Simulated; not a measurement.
# Bilayer Nb2CS2: simulated STM

Computed with an electronic-structure code (DFT PBE+D3(BJ), scalar-relativistic, plane waves, PAW, unless a step's input says otherwise).

## Step 1: The system as given

Symmetry: P-3m1, No. 164, trigonal system. Conventional cell: a = 3.269 Å, b = 3.269 Å, c = 34.239 Å, α = 90.00°, β = 90.00°, γ = 120.00°. S (site symmetry 3m) has 3 Nb at 2.50 Å as nearest neighbours. Nb (site symmetry 3m) has 3 C at 2.24 Å and 3 S at 2.50 Å as nearest neighbours. Around C (site symmetry 3m) lie 6 Nb at 2.24 Å.

As a file:

```
S Nb C
1.0
     3.26900    0.00000    0.00000
    -1.63450    2.83104    0.00000
     0.00000    0.00000   34.23930
S Nb C
4 4 2
Cartesian
  0.0000 1.8874 10.0000
  1.6345 0.9437 15.6923
  0.0000 1.8874 18.5470
  1.6345 0.9437 24.2393
  1.6345 0.9437 11.6410
  0.0000 1.8874 14.0513
  1.6345 0.9437 20.1880
  0.0000 1.8874 22.5983
  0.0000 0.0000 12.8462
  0.0000 0.0000 21.3932
```

Two layers cut from the bulk, bulk lattice in the plane.

## Step 2: Relaxing the atoms

The input, input.yaml:

```yaml
crystal:
  lattice:
    - [3.26900128, 0.0, 0.0]
    - [-1.63450064, 2.83103815, 0.0]
    - [0.0, 0.0, 34.2393020931]
  atoms:
    - { symbol: S, position: [0.33333333, 0.66666667, 0.2920620278] }
    - { symbol: Nb, position: [0.66666667, 0.33333333, 0.3399901074] }
    - { symbol: C, position: [0.0, 0.0, 0.3751872918] }
    - { symbol: Nb, position: [0.33333333, 0.66666667, 0.4103844763] }
    - { symbol: S, position: [0.66666667, 0.33333333, 0.4583125558] }
    - { symbol: S, position: [0.33333333, 0.66666667, 0.5416874442] }
    - { symbol: Nb, position: [0.66666667, 0.33333333, 0.5896155237] }
    - { symbol: C, position: [0.0, 0.0, 0.6248127082] }
    - { symbol: Nb, position: [0.33333333, 0.66666667, 0.6600098926] }
    - { symbol: S, position: [0.66666667, 0.33333333, 0.7079379722] }
basis:
  ecutwfc: 420
  fft_grid_basis: typed
kpoints:
  mp_grid: { grid: [9, 9, 1] }
hamiltonian:
  xc: pbe
  dispersion: d3bj
scf:
  occupations: { method: gaussian, width: 0.05 }
output:
  forces: true
  eigenvalues: true
efield:
  axis: 3
  dipole_correction: true
  ramp_width: 0.04
relax:
  adjacent_minimum: "off"
  f_tol: 0.04
  max_steps: 40
```

Launch:

```bash
$ dft run input.yaml --threads 2 --pin off --max-ram 4423MiB --backend cpu --events-out ev --progress --plain --runs-dir out
```

What time and memory should one allow on 2 threads of Intel Xeon 6975P-C (Granite Rapids), shared host?

About 26 s, with a peak of 0.68 GiB.
